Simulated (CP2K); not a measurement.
# GFN2-xTB run of CdCl2 (SMILES [Cl][Cd][Cl])

Aim: the energy change on altering one bond length of CdCl2 at GFN2-xTB, from 2 runs. 

Program for the calculation: CP2K 2026.2.

2 further runs of the same task are left out: 1 that didn't finish, 1 set aside as unsound or not needed.

### 1 The system as given

CdCl2 has 3 atoms, charge 0, and is taken as a singlet. As SMILES, `[Cl][Cd][Cl]`. Geometry: relaxed at PBE0-D4/def2-TZVP.

Bond lengths: Cl1–Cd2 2.264 Å, Cd2–Cl3 2.264 Å. Angles: Cl1–Cd2–Cl3 180.0°.

### 2 Energy and forces at GFN2-xTB

Contents of run.inp:

```
&GLOBAL
   PROJECT run
   RUN_TYPE ENERGY_FORCE
   PRINT_LEVEL MEDIUM
&END GLOBAL

&FORCE_EVAL
   METHOD QUICKSTEP
   &DFT
      &QS
         METHOD XTB
         EPS_DEFAULT 1.0E-10
         &XTB
            GFN_TYPE TBLITE
            &TBLITE
               METHOD GFN2
            &END TBLITE
            CHECK_ATOMIC_CHARGES F
         &END XTB
      &END QS
      # isolated system
      &POISSON
         PERIODIC NONE
         POISSON_SOLVER ANALYTIC
      &END POISSON
      # SCF settings
      &SCF
         SCF_GUESS ATOMIC
         EPS_SCF 1.0E-06
         MAX_SCF 150
         ADDED_MOS 2
         &DIAGONALIZATION
            ALGORITHM STANDARD
         &END DIAGONALIZATION
         &MIXING
            METHOD DIRECT_P_MIXING
            ALPHA 0.4
         &END MIXING
         &SMEAR ON
            METHOD FERMI_DIRAC
            ELECTRONIC_TEMPERATURE [K] 300
         &END SMEAR
      &END SCF
      # extra output
      &PRINT
         &MOMENTS
            PERIODIC F
            REFERENCE COM
            MAX_MOMENT 1
         &END MOMENTS
         &MO ON
            ENERGIES T
            OCCUPATION_NUMBERS T
            NDIGITS 6
            &EACH
               QS_SCF 0
            &END EACH
            ADD_LAST NUMERIC
         &END MO
         &HIRSHFELD OFF
         &END HIRSHFELD
      &END PRINT
   &END DFT
   # structure
   &SUBSYS
      &CELL
         ABC 15.1 14.7 14
         PERIODIC NONE
      &END CELL
      &COORD
         UNIT bohr
         Cl     2.8873125     2.5114460     1.8396484
         Cd    -0.0071810    -0.0404401    -0.0085038
         Cl    -2.9007296    -2.5936491    -1.8562780
      &END COORD
      &TOPOLOGY
         &CENTER_COORDINATES
         &END CENTER_COORDINATES
      &END TOPOLOGY
   &END SUBSYS
   &PRINT
      &FORCES ON
      &END FORCES
   &END PRINT
&END FORCE_EVAL
```

Started as:

```console
$ OMP_NUM_THREADS=1 cp2k.psmp run.inp > run.out
```

Output:

```text
CP2K| version string:                                       CP2K version 2026.2
[...]
 GLOBAL| Method name                                                        CP2K
[...]
 GLOBAL| Run type                                                   ENERGY_FORCE
[...]
                             - Atoms:                                          3
[...]
                             - Spherical basis functions:                     22
[...]
 Number of electrons:                                                         16
[...]
  *** SCF run converged in    16 steps ***
[...]
  Fermi energy:                                                -0.31756621419137
[...]
 TB_DIPOLE| Moment [Debye]         -0.00053429       0.00072314      -0.00021634
 TB_DIPOLE| Derivative [a.u.]       0.00000000       0.00000000       0.00000000
[...]
 ENERGY| Total FORCE_EVAL ( QS ) energy [hartree]             -9.746850691148673
 FORCES| Atomic forces [hartree/bohr]
 FORCES|   Atom     x               y               z               |f|
 FORCES|      1  4.02666749E-03  3.54720680E-03  2.57075522E-03   5.95025290E-03
 FORCES|      2 -3.08050528E-06  5.96950227E-06 -1.05919027E-06   6.80046720E-06
 FORCES|      3 -4.02358699E-03 -3.55317630E-03 -2.56969603E-03   5.95127312E-03
 FORCES| Sum     8.67361738E-19  2.60208521E-18  5.20417043E-18
 FORCES| Total atomic force                                       5.88273352E-18
[...]
```

It took 1.4 s on 1 thread of AMD EPYC 7R43 (Zen 3), shared host; peak memory 0.18 GiB.

### 3 The distorted shape

Contents of job.inp:

```
&GLOBAL
 PROJECT_NAME job
 RUN_TYPE ENERGY_FORCE
 PRINT_LEVEL MEDIUM
&END GLOBAL

&FORCE_EVAL
 METHOD QS
 &DFT
  CHARGE 0
  MULTIPLICITY 1
  &QS
   METHOD XTB
   EPS_DEFAULT 1.0E-10
   &XTB
    GFN_TYPE TBLITE
    &TBLITE
     METHOD GFN2
    &END TBLITE
    CHECK_ATOMIC_CHARGES F
   &END XTB
  &END QS
  &POISSON
   PERIODIC NONE
   POISSON_SOLVER ANALYTIC
  &END POISSON
  ! SCF settings
  &SCF
   SCF_GUESS ATOMIC
   EPS_SCF 1.0E-06
   MAX_SCF 150
   ADDED_MOS 2
   &DIAGONALIZATION
    ALGORITHM STANDARD
   &END DIAGONALIZATION
   &MIXING
    METHOD DIRECT_P_MIXING
    ALPHA 0.4
   &END MIXING
   &SMEAR ON
    METHOD FERMI_DIRAC
    ELECTRONIC_TEMPERATURE [K] 300
   &END SMEAR
  &END SCF
  &PRINT
   &MOMENTS
    PERIODIC F
    REFERENCE COM
    MAX_MOMENT 1
   &END MOMENTS
   &MO ON
    ENERGIES T
    OCCUPATION_NUMBERS T
    NDIGITS 6
    &EACH
     QS_SCF 0
    &END EACH
    ADD_LAST NUMERIC
   &END MO
   &HIRSHFELD OFF
   &END HIRSHFELD
  &END PRINT
 &END DFT
 &SUBSYS
  ! box in angstrom
  &CELL
   ABC [angstrom] 15.4 15 14.2
   PERIODIC NONE
  &END CELL
  &COORD
   UNIT bohr
   Cl     3.4661791     3.0217949     2.2092580
   Cd    -0.0071810    -0.0404401    -0.0085038
   Cl    -2.9007296    -2.5936491    -1.8562780
  &END COORD
  &TOPOLOGY
   &CENTER_COORDINATES
   &END CENTER_COORDINATES
  &END TOPOLOGY
 &END SUBSYS
 ! extra output
 &PRINT
  &FORCES ON
  &END FORCES
 &END PRINT
&END FORCE_EVAL
```

Started as:

```console
$ OMP_NUM_THREADS=1 cp2k.psmp job.inp > job.out
```

Output:

```text
CP2K| version string:                                       CP2K version 2026.2
[...]
 GLOBAL| Method name                                                        CP2K
[...]
 GLOBAL| Run type                                                   ENERGY_FORCE
[...]
                             - Atoms:                                          3
[...]
                             - Spherical basis functions:                     22
[...]
 Number of electrons:                                                         16
[...]
  *** SCF run converged in    23 steps ***
[...]
  Fermi energy:                                                -0.36181805033074
[...]
 TB_DIPOLE| Moment [Debye]         -1.07598511      -0.94772947      -0.68692931
 TB_DIPOLE| Derivative [a.u.]       0.00000000       0.00000000       0.00000000
[...]
 ENERGY| Total FORCE_EVAL ( QS ) energy [hartree]             -9.733667234308445
 FORCES| Atomic forces [hartree/bohr]
 FORCES|   Atom     x               y               z               |f|
 FORCES|      1 -1.93752731E-02 -1.70833612E-02 -1.23713826E-02   2.86407672E-02
 FORCES|      2  2.24703727E-02  1.98161515E-02  1.43480458E-02   3.32184275E-02
 FORCES|      3 -3.09509957E-03 -2.73279033E-03 -1.97666320E-03   4.57766117E-03
 FORCES| Sum     2.60208521E-18 -1.21430643E-17 -6.93889390E-18
 FORCES| Total atomic force                                       1.42257902E-17
[...]
```

It took 1.3 s on 1 thread of AMD EPYC 7R43 (Zen 3), shared host; peak memory 0.18 GiB.

### 4 Results

Level: GFN2-xTB.

| quantity | value |
| --- | --- |
| first shape: total energy | -9.74685 Eh |
| first shape: dipole moment (from atomic charges alone) | 0.00 D |
| first shape: HOMO energy | -11.83 eV |
| first shape: LUMO energy | -7.75 eV |
| first shape: HOMO–LUMO gap | 4.08 eV |
| first shape: largest force on an atom | 0.306 eV/Å |
| distorted shape: total energy | -9.73367 Eh |
| distorted shape: dipole moment (from atomic charges alone) | 1.59 D |
| distorted shape: HOMO energy | -11.34 eV |
| distorted shape: LUMO energy | -8.95 eV |
| distorted shape: HOMO–LUMO gap | 2.39 eV |
| distorted shape: largest force on an atom | 1.708 eV/Å |
| energy change with the Cl1–Cd2 bond stretched from 2.264 to 2.717 Å | 0.359 eV |

With the Cl1–Cd2 bond stretched from 2.264 to 2.717 Å the energy rises by 0.36 eV (34.6 kJ/mol). The first shape isn't relaxed at this level, so the change isn't measured from a minimum. The largest force (first shape) is 0.31 eV/Å: the shape isn't a stationary point for this species at this level. The dipole (distorted shape) comes from point charges on the atoms alone, without atomic dipoles, so it is partial.
